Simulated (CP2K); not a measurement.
# CH5AsN2Si (SMILES [H]/N=C1/[SiH2]N[AsH]1): GFN2-xTB

Aim: the energy change on altering one bond length of CH5AsN2Si at GFN2-xTB, from 2 runs. 

The results are computed with CP2K 2026.2.

2 further runs of the same task are left out: 2 that didn't finish.

## 1. The molecule

CH5AsN2Si: 10 atoms, total charge 0, spin state singlet. As SMILES, `[H]/N=C1/[SiH2]N[AsH]1`. Geometry: a rough force-field guess.

Bond lengths: N1–C2 1.238 Å, C2–Si3 1.836 Å, Si3–N4 1.804 Å, C2–As5 1.993 Å, N4–As5 1.952 Å, N1–H6 1.011 Å, Si3–H7 1.437 Å, Si3–H8 1.524 Å, N4–H9 1.012 Å, As5–H10 1.600 Å. Some angles: N1–C2–Si3 137.2°, N1–C2–As5 135.0°, Si3–C2–As5 87.7°, C2–Si3–N4 95.8°, Si3–N4–As5 89.9°, C2–As5–N4 86.4°, C2–N1–H6 124.9°, C2–Si3–H7 114.6°, C2–Si3–H8 112.7°, N4–Si3–H7 111.8°.

## 2. The energy at GFN2-xTB

The input, molecule.xyz:

```xyz
10

N     -1.928500     0.229600     1.046700
C     -0.953500     0.015700     0.313600
Si     0.363600     1.002900    -0.499600
N      1.284200    -0.412100    -1.136000
As    -0.082400    -1.614300    -0.431000
H     -2.578200    -0.476500     1.366000
H     -0.097800     1.858300    -1.558500
H      1.268700     1.711900     0.500800
H      2.091200    -0.533300    -0.537400
H      0.715900    -1.833300     0.938300
```

The input, molecule.inp:

```
&FORCE_EVAL
 METHOD Quickstep
 &DFT
  CHARGE 0
  MULTIPLICITY 1
  # Quickstep
  &QS
   METHOD XTB
   EPS_DEFAULT 1.0E-10
   &XTB
    GFN_TYPE TBLITE
    &TBLITE
     METHOD GFN2
    &END TBLITE
    CHECK_ATOMIC_CHARGES F
   &END XTB
  &END QS
  # no periodic images
  &POISSON
   PERIODIC NONE
   POISSON_SOLVER ANALYTIC
  &END POISSON
  # self-consistent field
  &SCF
   SCF_GUESS ATOMIC
   EPS_SCF 1.0E-07
   MAX_SCF 150
   ADDED_MOS 4
   &DIAGONALIZATION
    ALGORITHM STANDARD
   &END DIAGONALIZATION
   &MIXING
    METHOD DIRECT_P_MIXING
    ALPHA 0.4
   &END MIXING
   &SMEAR ON
    METHOD FERMI_DIRAC
    ELECTRONIC_TEMPERATURE [K] 300
   &END SMEAR
  &END SCF
  # extra output
  &PRINT
   &MOMENTS
    PERIODIC F
    REFERENCE COM
    MAX_MOMENT 1
   &END MOMENTS
   &MO ON
    ENERGIES T
    OCCUPATION_NUMBERS T
    NDIGITS 6
    &EACH
     QS_SCF 0
    &END EACH
    ADD_LAST NUMERIC
   &END MO
   &HIRSHFELD OFF
   &END HIRSHFELD
  &END PRINT
 &END DFT
 # atoms, cell and kinds
 &SUBSYS
  # vacuum box
  &CELL
   ABC [angstrom] 12.7 11.7 10.9
   PERIODIC NONE
  &END CELL
  &TOPOLOGY
   COORD_FILE_NAME molecule.xyz
   COORD_FILE_FORMAT XYZ
   &CENTER_COORDINATES
   &END CENTER_COORDINATES
  &END TOPOLOGY
 &END SUBSYS
&END FORCE_EVAL

&GLOBAL
 PROJECT_NAME molecule
 RUN_TYPE ENERGY
 PRINT_LEVEL MEDIUM
&END GLOBAL
```

On the command line:

```bash
$ OMP_NUM_THREADS=1 cp2k.psmp molecule.inp > molecule.out
```

The program printed:

```text
CP2K| version string:                                       CP2K version 2026.2
[...]
 GLOBAL| Method name                                                        CP2K
[...]
 GLOBAL| Run type                                                         ENERGY
[...]
                             - Atoms:                                         10
[...]
                             - Spherical basis functions:                     35
[...]
 Number of electrons:                                                         28
[...]
  *** SCF run converged in    25 steps ***
[...]
  Fermi energy:                                                -0.29992731836908
[...]
 TB_DIPOLE| Moment [Debye]          0.02776557       0.24767637      -0.21190229
 TB_DIPOLE| Derivative [a.u.]       0.00000000       0.00000000       0.00000000
[...]
 ENERGY| Total FORCE_EVAL ( QS ) energy [hartree]            -14.556814837726252
[...]
```

Run time: 0.82 s. Hardware: 1 thread of AMD EPYC 9R45 (Zen 5), shared host; peak memory 0.19 GiB.

## 3. The distorted shape at the same level

The input, molecule.xyz:

```xyz
10

N     -2.833616    -0.479413     0.046282
C     -1.858616    -0.693313    -0.686818
Si    -0.541516     0.293887    -1.500018
N      0.379084    -1.121113    -2.136418
As    -0.987516    -2.323313    -1.431418
H     -3.483316    -1.185513     0.365582
H     -1.002916     1.149287    -2.558918
H      1.268700     1.711900     0.500800
H      1.186084    -1.242313    -1.537818
H     -0.189216    -2.542313    -0.062118
```

The input, calc.inp:

```
&GLOBAL
 PROJECT calc
 RUN_TYPE ENERGY
 PRINT_LEVEL MEDIUM
&END GLOBAL

&FORCE_EVAL
 METHOD Quickstep
 &DFT
  &QS
   METHOD XTB
   EPS_DEFAULT 1.0E-10
   &XTB
    GFN_TYPE TBLITE
    &TBLITE
     METHOD GFN2
    &END TBLITE
    CHECK_ATOMIC_CHARGES F
   &END XTB
  &END QS
  &POISSON
   PERIODIC NONE
   POISSON_SOLVER ANALYTIC
  &END POISSON
  &SCF
   SCF_GUESS ATOMIC
   EPS_SCF 1.0E-07
   MAX_SCF 150
   ADDED_MOS 4
   &DIAGONALIZATION
    ALGORITHM STANDARD
   &END DIAGONALIZATION
   &MIXING
    METHOD DIRECT_P_MIXING
    ALPHA 0.4
   &END MIXING
   &SMEAR ON
    METHOD FERMI_DIRAC
    ELECTRONIC_TEMPERATURE [K] 300
   &END SMEAR
  &END SCF
  &PRINT
   &MOMENTS
    PERIODIC F
    REFERENCE COM
    MAX_MOMENT 1
   &END MOMENTS
   &MO ON
    ENERGIES T
    OCCUPATION_NUMBERS T
    NDIGITS 6
    &EACH
     QS_SCF 0
    &END EACH
    ADD_LAST NUMERIC
   &END MO
   &HIRSHFELD OFF
   &END HIRSHFELD
  &END PRINT
 &END DFT
 &SUBSYS
  &CELL
   ABC 12.8 12.3 11.1
   PERIODIC NONE
  &END CELL
  &TOPOLOGY
   COORD_FILE_NAME molecule.xyz
   COORD_FILE_FORMAT XYZ
   &CENTER_COORDINATES
   &END CENTER_COORDINATES
  &END TOPOLOGY
 &END SUBSYS
&END FORCE_EVAL
```

On the command line:

```bash
$ OMP_NUM_THREADS=1 cp2k.psmp -i calc.inp > calc.out 2>&1
```

The program printed:

```text
CP2K| version string:                                       CP2K version 2026.2
[...]
 GLOBAL| Method name                                                        CP2K
[...]
 GLOBAL| Run type                                                         ENERGY
[...]
 GENERATE| WARNING:: No connections detected for Hydrogen - Atom Nr:         8 !
 GENERATE|  Preliminary Number of Bonds generated:                             0
 GENERATE|  Achieved consistency in connectivity generation.
[...]
                             - Atoms:                                         10
[...]
                             - Spherical basis functions:                     35
[...]
 Number of electrons:                                                         28
[...]
  *** SCF run converged in    42 steps ***
[...]
  Fermi energy:                                                -0.32888759945004
[...]
 TB_DIPOLE| Moment [Debye]         -2.07442642      -1.89107037      -2.09617140
 TB_DIPOLE| Derivative [a.u.]       0.00000000       0.00000000       0.00000000
[...]
 ENERGY| Total FORCE_EVAL ( QS ) energy [hartree]            -14.444461611793551
[...]
```

It took 0.84 s on 1 thread of AMD EPYC 9R45 (Zen 5), shared host; peak memory 0.19 GiB.

## 4. Results

At GFN2-xTB:

```
                                                          quantity         value
                                         first shape: total energy  -14.55681 Eh
            first shape: dipole moment (from atomic charges alone)        0.33 D
                                          first shape: HOMO energy      -9.25 eV
                                          first shape: LUMO energy      -7.27 eV
                                        first shape: HOMO–LUMO gap       1.98 eV
                                     distorted shape: total energy  -14.44446 Eh
        distorted shape: dipole moment (from atomic charges alone)        3.50 D
                                      distorted shape: HOMO energy      -9.33 eV
                                      distorted shape: LUMO energy      -8.57 eV
                                    distorted shape: HOMO–LUMO gap       0.75 eV
energy change with the Si3–H8 bond stretched from 1.524 to 3.048 Å      3.057 eV
```

In words: One bond (distorted shape) is far stretched, which a spin-restricted single reference describes badly. With the Si3–H8 bond stretched from 1.524 to 3.048 Å the energy rises by 3.06 eV (71 kcal/mol). The first shape isn't relaxed at this level, so the change isn't measured from a minimum. A restricted reference can't describe the breaking bond well at this length. The dipole (first shape) comes from point charges on the atoms alone, without atomic dipoles, so it is partial. The dipole (distorted shape) comes from point charges on the atoms alone, without atomic dipoles, so it is partial.
